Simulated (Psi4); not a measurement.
# CH7GaSi (SMILES [CH3][GaH][SiH3]): B3LYP/6-31G(d) (Cartesian functions)

Aim: the energy change on altering one bond length of CH7GaSi at B3LYP/6-31G* (Cartesian functions), from 2 runs. The job is set up through a Python script.

Program for the calculation: Psi4 1.11.

1 further run of the same task is left out (set aside as unsound or not needed).

**1. The molecule**

The species is CH7GaSi (10 atoms), meant as a singlet with charge 0. As SMILES, `[CH3][GaH][SiH3]`. Geometry: relaxed at PBE0-D4/def2-TZVP.

Bond lengths: C1–Ga2 1.971 Å, Ga2–Si3 2.419 Å, C1–H4 1.090 Å, C1–H5 1.094 Å, C1–H6 1.093 Å, Ga2–H7 1.578 Å, Si3–H8 1.492 Å, Si3–H9 1.489 Å, Si3–H10 1.492 Å. Some angles: C1–Ga2–Si3 120.8°, C1–Ga2–H7 118.1°, Si3–Ga2–H7 121.0°, Ga2–C1–H4 113.1°, Ga2–C1–H5 109.2°, Ga2–C1–H6 110.1°, Ga2–Si3–H8 110.2°, Ga2–Si3–H9 114.2°, Ga2–Si3–H10 110.2°, H4–C1–H5 108.5°.

**2. A single-point energy at B3LYP/6-31G(d) (Cartesian functions)**

ch7gasi.xyz

```xyz
10
CH7GaSi
C     -1.123300     1.394100    -0.619200
Ga     0.561500     0.659300     0.093300
Si     0.786700    -1.705300     0.550700
H     -1.924300     0.656600    -0.670400
H     -0.947000     1.785400    -1.626000
H     -1.454200     2.236500    -0.005700
H      1.759600     1.654600     0.346000
H      0.531000    -2.496200    -0.688800
H      2.125000    -2.100900     1.069700
H     -0.231700    -2.135100     1.553300
```

run.py

```python
import psi4

psi4.set_memory('2200 MB')
psi4.set_num_threads(1)
psi4.set_output_file('output.dat', False)

with open('ch7gasi.xyz') as f:
    atoms = ''.join(f.readlines()[2:])
m = psi4.geometry('0 1\n' + atoms + 'symmetry c1\nno_reorient\nno_com')

options = {'basis': '6-31G*', 'puream': False, 'e_convergence': 1e-09, 'd_convergence': 1e-08, 'scf_type': 'pk', 'dft_radial_points': 99, 'dft_spherical_points': 590}
psi4.set_options(options)

e, wfn = psi4.energy("B3LYP", return_wfn=True)
print(f'B3LYP energy: {e:.10f} Eh')
for k, v in sorted(psi4.core.scalar_variables().items()):
    print(f'{k:45s} {v:18.10f}')
```

Run with:

```bash
$ python run.py
```

output.dat:

```text
[...]
  Running in c1 symmetry.
[...]
  Nuclear repulsion =  238.583028564977326
[...]
  Multiplicity = 1
[...]
  Nalpha       = 29
  Nbeta        = 29
[...]
    Number of basis functions: 83
[...]
   @RKS iter   1: -2254.17020760139940   -1.54127e+00   3.87468e-02 ADIIS/DIIS
[...]
   @RKS iter  12: -2256.42896487943517   -4.09273e-12   5.85396e-09 DIIS
[...]
    Orbital Energies [Eh]
    ---------------------
    Doubly Occupied:
       1A   -372.561598     2A    -66.114568     3A    -45.946806
       4A    -40.704466     5A    -40.700609     6A    -40.700031
       7A    -10.169888     8A     -5.510603     9A     -5.268043
      10A     -3.799331    11A     -3.788751    12A     -3.787301
      13A     -3.626367    14A     -3.626187    15A     -3.625805
      16A     -0.831579    17A     -0.826825    18A     -0.825905
      19A     -0.822921    20A     -0.820204    21A     -0.680305
      22A     -0.532264    23A     -0.421729    24A     -0.398849
      25A     -0.397168    26A     -0.344135    27A     -0.344026
      28A     -0.285636    29A     -0.257607
[...]
  @RKS Final Energy: -2256.42896487943517
   => Energetics <=
    Nuclear Repulsion Energy =            238.5830285649773259
    One-Electron Energy =               -3615.4596596570404472
    Two-Electron Energy =                1204.1869928132452969
    DFT Exchange-Correlation Energy =     -83.7393266006170762
    Empirical Dispersion Energy =           0.0000000000000000
    VV10 Nonlocal Energy =                  0.0000000000000000
    Total Energy =                      -2256.4289648794351706
[...]
 Multipole Moments:
 ------------------------------------------------------------------------------------
     Multipole            Electronic (a.u.)      Nuclear  (a.u.)        Total (a.u.)
 ------------------------------------------------------------------------------------
 L = 1.  Multiply by 2.5417464519 to convert [e a0] to [Debye]
 Dipole X            :        -40.9591808           40.7026220           -0.2565587
 Dipole Y            :         -8.3161254            8.5597035            0.2435780
 Dipole Z            :        -13.1040771           12.9729699           -0.1311073
 Magnitude           :                                                    0.3772821
[...]
```

Standard output:

```text
B3LYP energy: -2256.4289648794 Eh
CURRENT ENERGY                                  -2256.4289648794
CURRENT REFERENCE ENERGY                        -2256.4289648794
DD SOLVATION ENERGY                                 0.0000000000
DFT FUNCTIONAL TOTAL ENERGY                     -2256.4289648794
DFT TOTAL ENERGY                                -2256.4289648794
DFT VV10 ENERGY                                     0.0000000000
DFT XC ENERGY                                     -83.7393266006
GRID ELECTRONS ALPHA                               28.9999995703
GRID ELECTRONS BETA                                28.9999995703
GRID ELECTRONS TOTAL                               57.9999991407
NUCLEAR REPULSION ENERGY                          238.5830285650
ONE-ELECTRON ENERGY                             -3615.4596596570
PCM POLARIZATION ENERGY                             0.0000000000
PE ENERGY                                           0.0000000000
SCF ITERATION ENERGY                            -2256.4289648794
SCF ITERATIONS                                     12.0000000000
SCF TOTAL ENERGY                                -2256.4289648794
TWO-ELECTRON ENERGY                              1204.1869928132
XC GRID RADIAL POINTS                              99.0000000000
XC GRID SPHERICAL POINTS                          590.0000000000
XC GRID TOTAL POINTS                           556258.0000000000
```

Run time: 24 s. Hardware: 1 thread of AMD EPYC 7R43 (Zen 3), shared host; peak memory 1.3 GiB.

**3. The distorted shape: energy and gradient at B3LYP/6-31G(d) (Cartesian functions)**

calc.py

```python
import psi4

psi4.set_memory(2200000000)
psi4.set_num_threads(1)
psi4.set_output_file('run.log', False)

mol = psi4.geometry("""
0 1
C
Ga 1 1.971329
Si 2 2.418938 1 120.81586
H 1 1.090013 2 113.13032 3 6.07986
H 1 1.09446 4 108.48557 2 121.2633
H 1 1.421401 4 108.98031 5 115.95912
H 2 1.577949 1 118.14396 4 -174.35894
H 3 1.492403 2 110.18468 7 -121.43833
H 3 1.488928 8 107.61984 2 -125.05241
H 3 1.492338 9 107.61854 8 114.73276
symmetry c1
no_reorient
no_com
""")

psi4.set_options({
    'basis': '6-31G*',
    'puream': False,
    'e_convergence': 1e-09,
    'd_convergence': 1e-08,
    'scf_type': 'pk',
    'dft_radial_points': 99,
    'dft_spherical_points': 590,
})

e_tot, wfn = psi4.gradient('b3lyp', molecule=mol, return_wfn=True)
psi4.oeprop(wfn, 'QUADRUPOLE', 'MULLIKEN_CHARGES', 'MAYER_INDICES')
print('gradient / Eh bohr^-1')
print(e_tot.np.round(6))
print(f'energy = {wfn.energy():.10f} Eh')
for k, v in sorted(psi4.core.scalar_variables().items()):
    print(f'{k:45s} {v:18.10f}')
```

Run with:

```bash
$ python calc.py
```

run.log (excerpt; [...] marks lines left out):

```text
[...]
  Running in c1 symmetry.
[...]
  Nuclear repulsion =  237.186896727889945
[...]
  Multiplicity = 1
[...]
  Nalpha       = 29
  Nbeta        = 29
[...]
    Number of basis functions: 83
[...]
   @RKS iter   1: -2254.10272993508579   -1.58219e+00   3.88070e-02 DIIS/ADIIS
[...]
   @RKS iter  12: -2256.39307675969258   -3.63798e-12   6.32277e-09 DIIS
[...]
  @RKS Final Energy: -2256.39307675969258
   => Energetics <=
    Nuclear Repulsion Energy =            237.1868967278899447
    One-Electron Energy =               -3612.6135880345045734
    Two-Electron Energy =                1202.7001721159695080
    DFT Exchange-Correlation Energy =     -83.6665575690474839
    Empirical Dispersion Energy =           0.0000000000000000
    VV10 Nonlocal Energy =                  0.0000000000000000
    Total Energy =                      -2256.3930767596925762
[...]
  -Total Gradient:
     Atom            X                  Y                   Z
    ------   -----------------  -----------------  -----------------
       1        0.054333898362    -0.043836048102     0.024242187942
       2        0.002854886189    -0.002386931625    -0.000469975065
       3        0.000085444575     0.001685553109    -0.000912390084
       4        0.004941161784    -0.001177305550     0.003709744457
       5        0.002518286828    -0.004538415814     0.003642041964
       6       -0.064274461747     0.050861357547    -0.028519513110
       7       -0.000381153096    -0.001789780531    -0.000893546552
       8       -0.000271807275     0.000538516412    -0.000133910571
       9       -0.000044744959     0.000097391072    -0.000545058971
      10        0.000237257411     0.000539382377    -0.000113906195
[...]
 Multipole Moments:
[...]
  Mulliken Charges: (a.u.)
   Center  Symbol    Alpha    Beta     Spin     Total
       1     C     3.27135  3.27135  0.00000 -0.54269
       2    GA    15.46997 15.46997  0.00000  0.06006
       3    SI     6.89759  6.89759  0.00000  0.20481
       4     H     0.41184  0.41184  0.00000  0.17632
       5     H     0.41094  0.41094  0.00000  0.17812
       6     H     0.45234  0.45234  0.00000  0.09532
       7     H     0.49268  0.49268  0.00000  0.01465
       8     H     0.53147  0.53147  0.00000 -0.06295
       9     H     0.53107  0.53107  0.00000 -0.06214
      10     H     0.53075  0.53075  0.00000 -0.06151
[...]
```

Standard output:

```text
gradient / Eh bohr^-1
[[ 5.4334e-02 -4.3836e-02  2.4242e-02]
 [ 2.8550e-03 -2.3870e-03 -4.7000e-04]
 [ 8.5000e-05  1.6860e-03 -9.1200e-04]
 [ 4.9410e-03 -1.1770e-03  3.7100e-03]
 [ 2.5180e-03 -4.5380e-03  3.6420e-03]
 [-6.4274e-02  5.0861e-02 -2.8520e-02]
 [-3.8100e-04 -1.7900e-03 -8.9400e-04]
 [-2.7200e-04  5.3900e-04 -1.3400e-04]
 [-4.5000e-05  9.7000e-05 -5.4500e-04]
 [ 2.3700e-04  5.3900e-04 -1.1400e-04]]
energy = -2256.3930767597 Eh
CURRENT ENERGY                                  -2256.3930767597
CURRENT REFERENCE ENERGY                        -2256.3930767597
DD SOLVATION ENERGY                                 0.0000000000
DFT FUNCTIONAL TOTAL ENERGY                     -2256.3930767597
DFT TOTAL ENERGY                                -2256.3930767597
DFT VV10 ENERGY                                     0.0000000000
DFT XC ENERGY                                     -83.6665575690
GRID ELECTRONS ALPHA                               28.9999997520
GRID ELECTRONS BETA                                28.9999997520
GRID ELECTRONS TOTAL                               57.9999995039
NUCLEAR REPULSION ENERGY                          237.1868967279
ONE-ELECTRON ENERGY                             -3612.6135880345
PCM POLARIZATION ENERGY                             0.0000000000
PE ENERGY                                           0.0000000000
SCF ITERATION ENERGY                            -2256.3930767597
SCF ITERATIONS                                     12.0000000000
SCF TOTAL ENERGY                                -2256.3930767597
TWO-ELECTRON ENERGY                              1202.7001721160
XC GRID RADIAL POINTS                              99.0000000000
XC GRID SPHERICAL POINTS                          590.0000000000
XC GRID TOTAL POINTS                           556818.0000000000
```

It took 34 s on 1 thread of AMD EPYC 7R43 (Zen 3), shared host; peak memory 1.3 GiB.

**4. Results**

At B3LYP/6-31G* (Cartesian functions):

| quantity | value |
| --- | --- |
| first shape: total energy | -2256.42896 Eh |
| first shape: dipole moment | 0.96 D |
| first shape: HOMO energy | -7.01 eV |
| first shape: LUMO energy | -1.88 eV |
| first shape: HOMO–LUMO gap | 5.13 eV |
| distorted shape: total energy | -2256.39308 Eh |
| distorted shape: dipole moment | 0.80 D |
| distorted shape: HOMO energy | -7.03 eV |
| distorted shape: LUMO energy | -1.92 eV |
| distorted shape: HOMO–LUMO gap | 5.11 eV |
| distorted shape: largest force on an atom | 4.463 eV/Å |
| energy change with the C1–H6 bond stretched from 1.093 to 1.421 Å | 0.977 eV |

**Reading.** With the C1–H6 bond stretched from 1.093 to 1.421 Å the energy rises by 0.98 eV (94.2 kJ/mol). The first shape isn't relaxed at this level, so the change isn't measured from a minimum. Mulliken charges (distorted shape) run from -0.54 on C1 to +0.20 on Si3.
